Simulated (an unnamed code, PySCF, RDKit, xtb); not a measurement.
# Solving LiBTe, step by step

Only the formula LiBTe is given. Aim: find the structure of lowest free energy at 400 K, then its properties.

The funnel: GFN2-xTB relaxations, single points with a density functional, relaxations at B3LYP-D3(BJ)/def2-SVP, harmonic vibrations, and a last energy at a higher level. All values are calculated.

3 further runs of the same task are left out: 3 set aside as unsound or not needed.

### Step 1. Drawing up candidates

All bonding patterns within simple valence rules are listed by program: one Lewis structure each, at most two rings and one unusual centre or charged pair. O–O, O–halogen and N–halogen bonds and N–N–N chains are not drawn. That gives 3 candidates.

```tsv
label	SMILES	spin
c182	[Li-]1[B]=[Te+]1	singlet
c862	[Li][B]=[Te]	singlet
c997	[Li][Te]#B	singlet
```

Candidates are built by distance geometry, with a force field where one applies, in up to four conformers (letters a to d). 2 starts with atoms placed at random are added, to find patterns that the rules miss.

### Step 2. Search with GFN2-xTB

All 5 starts are relaxed the same way. One of them, c169 (atoms placed at random), in full:

File start.xyz:

```xyz
3
c169
B     -0.383030     0.131760     0.507460
Li     0.389470     0.391110    -1.508790
Te     0.942360    -1.380460    -0.059070
```

Launch:

```bash
$ xtb start.xyz --gfn 2 --opt
```

The program printed, cut to the lines that bear on the results:

```text
* xtb version 6.7.1
[...]
          :  # basis functions                  18          :
[...]
          :  # electrons                        10          :
[...]
          :  Hamiltonian                  GFN2-xTB          :
[...]
          :  net charge                          0          :
          :  unpaired electrons                  0          :
[...]
   *** convergence criteria satisfied after 20 iterations ***
[...]
   *** GEOMETRY OPTIMIZATION CONVERGED AFTER 17 ITERATIONS ***
[...]
   *** convergence criteria satisfied after 3 iterations ***
[...]
         ::                     SUMMARY                     ::
         :::::::::::::::::::::::::::::::::::::::::::::::::::::
         :: total energy              -4.519321173205 Eh    ::
         :: gradient norm              0.000326384977 Eh/a0 ::
         :: HOMO-LUMO gap              3.187857883090 eV    ::
         ::.................................................::
         :: SCC energy                -4.551093850693 Eh    ::
         :: -> isotropic ES            0.017180299889 Eh    ::
         :: -> anisotropic ES          0.001533495193 Eh    ::
         :: -> anisotropic XC         -0.012923356701 Eh    ::
         :: -> dispersion             -0.001355339614 Eh    ::
         :: repulsion energy           0.031772677488 Eh    ::
         :: add. restraining           0.000000000000 Eh    ::
         :: total charge              -0.000000000000 e     ::
         :::::::::::::::::::::::::::::::::::::::::::::::::::::
[...]
         5        2.0000           -0.2921896              -7.9509 (HOMO)
         6                         -0.1750380              -4.7630 (LUMO)
[...]
          | TOTAL ENERGY               -4.519321173205 Eh   |
          | GRADIENT NORM               0.000326384977 Eh/α |
          | HOMO-LUMO GAP               3.187857883090 eV   |
           -------------------------------------------------
[...]
```

### Step 3. The minima found

5 of the 5 relaxations converged; 4 ended on a minimum already found. 1 distinct structure remains:

```tsv
label	start	SMILES after	spin	energy (kcal/mol)	note
c997a	drawn and random	[Li][B]=[Te]	singlet	0.0	bonds changed
```

### Step 4. Single points on the low minima

A choice of the minima (the low ones first, few conformers of a pattern, up to a cap) and the lowest that fell apart get a single point at r2SCAN-D4/def2-SVP on the tight-binding geometry, and one at HF/STO-3G for comparison. The lowest singlets are also tried as triplets at the same geometry (label ending in t). The first, c997a:

File input.yaml:

```yaml
crystal:
  periodic: [false, false, false]
  atoms:
    - {symbol: B, position_ang: [-1.273999, -0.529902, 1.754170]}
    - {symbol: Li, position_ang: [-2.638048, -0.931654, 3.150791]}
    - {symbol: Te, position_ang: [0.054830, -0.138122, 0.394189]}
basis:
  gaussian: {orbitals: def2-SVP}
hamiltonian: {xc: {name: r2SCAN}, dispersion: d4}
scf: {lower_state_search: off}
```

Launch:

```bash
$ dft run input.yaml --threads 1 --pin off --max-ram 2610MiB --events-out events.jsonl --progress --plain --runs-dir runs
```

The program printed, cut to the lines that bear on the results:

```text
Warning: RAYON_NUM_THREADS=1 ignored (pool sized by the plan → 1); use --threads N
Functional definition: r2SCAN
  name "r2SCAN"
[...]
610 factors; their error is unknown
[...]
mean field -8174.72855879 eV, -300.4157335056 hartree, gradient 3.4e-6 eV, S^2 0.000000; 0 other end points of the search recorded, 0 dependent functions left out
reference -8174.72857263 eV, -300.4157340143 hartree; 16, 16 occupied and 33, 33 virtual orbitals, 610 factors
Total energy: -8174.74101967 eV, -300.4161914343 hartree
Checks for a lower state left out: stability, starts, cluster_reference, orbital_swaps, neighbouring_geometries, increment
```

It took 1.7 s on 1 thread of Arm Neoverse V1, shared host.

Relative energies in kcal/mol, each column from its lowest structure that stays in one piece:

```tsv
label	SMILES	spin	GFN2-xTB	HF/STO-3G	r2SCAN-D4/def2-SVP
c997a	[Li][B]=[Te]	singlet	0.0	0.0	0.0
c997at	[Li][B]=[Te]	triplet	–	–	60.0
```

### Step 5. Refinement at B3LYP-D3(BJ)/def2-SVP

2 candidates are relaxed at B3LYP-D3(BJ)/def2-SVP (chosen among the lowest in one piece, with other spins of them). The first, c997a:

File run.py:

```python
from pyscf import gto, dft
from pyscf.geomopt.geometric_solver import kernel as optimise

mol = gto.Mole()
mol.atom = 'B -1.273999 -0.529902 1.754170; Li -2.638048 -0.931654 3.150791; Te 0.054830 -0.138122 0.394189'
mol.ecp = {'Te': 'def2-svp'}
mol.basis = 'def2-svp'
mol.max_memory = 1860
mol.spin = 0
mol.charge = 0
mol.verbose = 3
mol.build()

ks = dft.RKS(mol, xc='b3lyp')
ks = ks.density_fit(auxbasis='def2-universal-jkfit')
ks.max_cycle = 100
ks.grids.level = 4
ks.disp = 'd3bj'
ks.conv_tol = 1e-10
converged, mol_eq = optimise(ks, maxsteps=100, convergence_set='GAU_TIGHT')
print('converged:', converged)
print(mol_eq.tostring())

ks.reset(mol_eq)
mol = mol_eq
ks.kernel()
if not ks.converged:
    ks = ks.newton().run(ks.mo_coeff, ks.mo_occ)
energy = ks.e_tot
print('Final energy', energy)
```

Launch:

```bash
$ OMP_NUM_THREADS=1 python run.py
```

The program printed:

```text
#|     Arguments passed to driver run_optimizer():      |#
convergence_set           GAU_TIGHT
maxiter                   100
----------------------------------------------------------
Custom engine selected.
Bonds will be generated from interatomic distances less than 1.20 times sum of covalent radii
9 internal coordinates being used (instead of 9 Cartesians)
Internal coordinate system (atoms numbered from 1):
Distance 1-2
Distance 1-3
LinearAngleX 2-1-3
LinearAngleY 2-1-3
Translation-X 1-3
Translation-Y 1-3
Translation-Z 1-3
Rotation-A 1-3
Rotation-B 1-3
Rotation-C 1-3
> ===== Optimization Info: ====
> Job type: Energy minimization
> Maximum number of optimization cycles: 100
> Initial / maximum trust radius (Angstrom): 0.100 / 0.300
> Convergence Criteria:
> Will converge when all 5 criteria are reached:
>  |Delta-E| < 1.00e-06
>  RMS-Grad  < 1.00e-05
>  Max-Grad  < 1.50e-05
>  RMS-Disp  < 4.00e-05
>  Max-Disp  < 6.00e-05
> === End Optimization Info ===

Geometry optimization cycle 1
Cartesian coordinates (Angstrom)
 Atom        New coordinates             dX        dY        dZ
   B  -1.273999  -0.529902   1.754170    0.000000  0.000000  0.000000
  Li  -2.638048  -0.931654   3.150791    0.000000  0.000000 -0.000000
  Te   0.054830  -0.138122   0.394189    0.000000  0.000000 -0.000000

WARN: Mole.unit (angstrom) is changed to Bohr

converged SCF energy = -300.437862003626
--------------- DFRKS_Scanner gradients ---------------
         x                y                z
0 B     0.0051420714     0.0015157875    -0.0052615911
1 Li     0.0116087716     0.0034205598    -0.0118838827
2 Te    -0.0167450109    -0.0049421348     0.0171433260
----------------------------------------------
cycle 1: E = -300.437862004  dE = -300.438  norm(grad) = 0.0307055
Step    0 : Gradient = 1.773e-02/2.447e-02 (rms/max) Energy = -300.4378620036
Hessian Eigenvalues: 5.00000e-02 5.00000e-02 5.00000e-02 ... 1.75302e-01 2.49999e-01 2.50000e-01

Geometry optimization cycle 2
Cartesian coordinates (Angstrom)
 Atom        New coordinates             dX        dY        dZ
   B  -1.268138  -0.528094   1.748147    0.005861  0.001808 -0.006023
  Li  -2.700452  -0.950085   3.214689   -0.062404 -0.018431  0.063898
  Te   0.111187  -0.121316   0.336382    0.056357  0.016806 -0.057807
converged SCF energy = -300.440339338023
--------------- DFRKS_Scanner gradients ---------------
         x                y                z
0 B    -0.0096349788    -0.0028445967     0.0098587601
1 Li     0.0015309264     0.0004524098    -0.0015657831
2 Te     0.0081084228     0.0023832725    -0.0082936301
----------------------------------------------
cycle 2: E = -300.440339338  dE = -0.00247733  norm(grad) = 0.0185292
Step    1 : Displace = 7.116e-02/9.115e-02 (rms/max) Trust = 1.000e-01 (=) Grad = 1.070e-02/1.408e-02 (rms/max) E (change) = -300.4403393380 (-2.477e-03) Quality = 0.749
Hessian Eigenvalues: 4.99999e-02 5.00000e-02 5.00000e-02 ... 2.49999e-01 2.50000e-01 2.52991e-01

Geometry optimization cycle 3
Cartesian coordinates (Angstrom)
 Atom        New coordinates             dX        dY        dZ
   B  -1.258368  -0.525113   1.738131    0.009769  0.002980 -0.010016
  Li  -2.702830  -0.950849   3.217140   -0.002378 -0.000764  0.002452
  Te   0.103667  -0.123281   0.343969   -0.007520 -0.001965  0.007586
converged SCF energy = -300.440680407388
--------------- DFRKS_Scanner gradients ---------------
         x                y                z
0 B    -0.0005193982    -0.0001571379     0.0005286232
1 Li     0.0000463857     0.0000150624    -0.0000459604
2 Te     0.0004777615     0.0001337954    -0.0004836442
----------------------------------------------
cycle 3: E = -300.440680407  dE = -0.000341069  norm(grad) = 0.00102882
Step    2 : Displace = 1.056e-02/1.432e-02 (rms/max) Trust = 1.000e-01 (=) Grad = 5.940e-04/7.576e-04 (rms/max) E (change) = -300.4406804074 (-3.411e-04) Quality = 1.069
Hessian Eigenvalues: 4.99990e-02 5.00000e-02 5.00000e-02 ... 2.39524e-01 2.50000e-01 2.50001e-01

Geometry optimization cycle 4
Cartesian coordinates (Angstrom)
 Atom        New coordinates             dX        dY        dZ
   B  -1.257918  -0.524866   1.737650    0.000451  0.000247 -0.000482
  Li  -2.702757  -0.950893   3.217084    0.000074 -0.000044 -0.000056
  Te   0.102984  -0.123208   0.344539   -0.000683  0.000073  0.000570
converged SCF energy = -300.440681409194
--------------- DFRKS_Scanner gradients ---------------
         x                y                z
0 B     0.0000273575     0.0000042053    -0.0000305465
1 Li    -0.0000039203     0.0000002004     0.0000053052
2 Te    -0.0000186482    -0.0000126600     0.0000242248
----------------------------------------------
cycle 4: E = -300.440681409  dE = -1.00181e-06  norm(grad) = 5.32694e-05
Step    3 : Displace = 6.366e-04/8.272e-04 (rms/max) Trust = 1.414e-01 (+) Grad = 3.076e-05/4.122e-05 (rms/max) E (change) = -300.4406814092 (-1.002e-06) Quality = 0.951
Hessian Eigenvalues: 4.97547e-02 5.00000e-02 5.00000e-02 ... 2.48219e-01 2.50000e-01 2.52137e-01

Geometry optimization cycle 5
Cartesian coordinates (Angstrom)
 Atom        New coordinates             dX        dY        dZ
   B  -1.257986  -0.524782   1.737698   -0.000068  0.000084  0.000049
  Li  -2.702746  -0.950950   3.217093    0.000010 -0.000056  0.000009
  Te   0.102897  -0.122985   0.344513   -0.000087  0.000223 -0.000027
converged SCF energy = -300.440681412083
--------------- DFRKS_Scanner gradients ---------------
         x                y                z
0 B     0.0000014908    -0.0000033814    -0.0000036546
1 Li     0.0000004509     0.0000014535     0.0000006347
2 Te     0.0000028604    -0.0000063482     0.0000019929
----------------------------------------------
cycle 5: E = -300.440681412  dE = -2.88964e-09  norm(grad) = 9.06557e-06
Step    4 : Displace = 3.040e-05/4.220e-05 (rms/max) Trust = 2.000e-01 (+) Grad = 5.234e-06/7.242e-06 (rms/max) E (change) = -300.4406814121 (-2.890e-09) Quality = 0.631
Hessian Eigenvalues: 4.97547e-02 5.00000e-02 5.00000e-02 ... 2.48219e-01 2.50000e-01 2.52137e-01
Converged! =D

converged: True
B          -1.25798611       -0.52478210        1.73769838
Li         -2.70274614       -0.95094995        3.21709301
Te          0.10289690       -0.12298545        0.34451263
converged SCF energy = -300.440681412197
Final energy -300.4406814121975
```

Energy change by step (eV): 0.0000, -0.0674, -0.0767, -0.0767, -0.0767.

After the run. Bond lengths: B1–Li2 2.111 Å, B1–Te3 1.989 Å. Angles: Li2–B1–Te3 180.0°.

### Step 6. Ranking at B3LYP-D3(BJ)/def2-SVP

```tsv
label	spin	r2SCAN-D4/def2-SVP (kcal/mol)	B3LYP-D3(BJ)/def2-SVP, relaxed (kcal/mol)
c997a	singlet	0.0	0.0
c997at	triplet	60.0	58.3
```

c997a: Bond lengths: B1–Li2 2.111 Å, B1–Te3 1.989 Å. Angles: Li2–B1–Te3 180.0°.

c997at: Bond lengths: B1–Li2 2.047 Å, B1–Te3 2.195 Å. Angles: Li2–B1–Te3 179.8°.

### Step 7. Vibrations and thermal terms

The lowest few in one piece go on as finalists. Harmonic vibrations at B3LYP-D3(BJ)/def2-SVP test each finalist and give the zero-point energy and the thermal terms. The first, c997a:

File input.yaml:

```yaml
crystal:
  periodic: [false, false, false]
  atoms:
    - {symbol: B, position_ang: [0.000000, 0.000000, -0.040908]}
    - {symbol: Li, position_ang: [0.000000, 0.000000, 2.070385]}
    - {symbol: Te, position_ang: [0.000000, 0.000000, -2.029477]}
basis:
  gaussian:
    orbitals: def2-SVP
hamiltonian:
  xc: {name: B3LYP}
  dispersion: d3bj
scf:
  lower_state_search: "off"
phonons: {}
```

Launch:

```bash
$ dft run input.yaml --threads 1 --pin off --max-ram 2610MiB --events-out events.jsonl --progress --plain --runs-dir runs
```

The program printed, cut to the lines that bear on the results:

```text
Warning: RAYON_NUM_THREADS=1 ignored (pool sized by the plan → 1); use --threads N
Functional definition: B3LYP
  name "B3LYP"
[...]
685 factors; integrals over basis functions are off by at most 3.5e-4 eV
[...]
mean field -8175.26896230 eV, -300.4355929682 hartree, gradient 4.8e-6 eV, S^2 0.000000; 0 other end points of the search recorded, 0 dependent functions left out
[...]
Atom 0 at     0.000000     0.000000    -0.040908 Å, force    -0.000000     0.000000     0.000179 eV/Å
Atom 1 at     0.000000     0.000000     2.070385 Å, force     0.000000    -0.000000    -0.000048 eV/Å
Atom 2 at     0.000000     0.000000    -2.029477 Å, force     0.000000    -0.000000    -0.000131 eV/Å
Dipole moment:    -0.000000     0.000000     1.668627 e Å
Vibrations: 158.43 158.43 435.57 926.72 cm⁻¹, zero-point energy 0.104094 eV
Checks for a lower state left out: stability, starts, cluster_reference, orbital_swaps, neighbouring_geometries, increment
```

Run time: 23 s. Hardware: 1 thread of Arm Neoverse V1, shared host.

(Continued in part 2 of 3.)
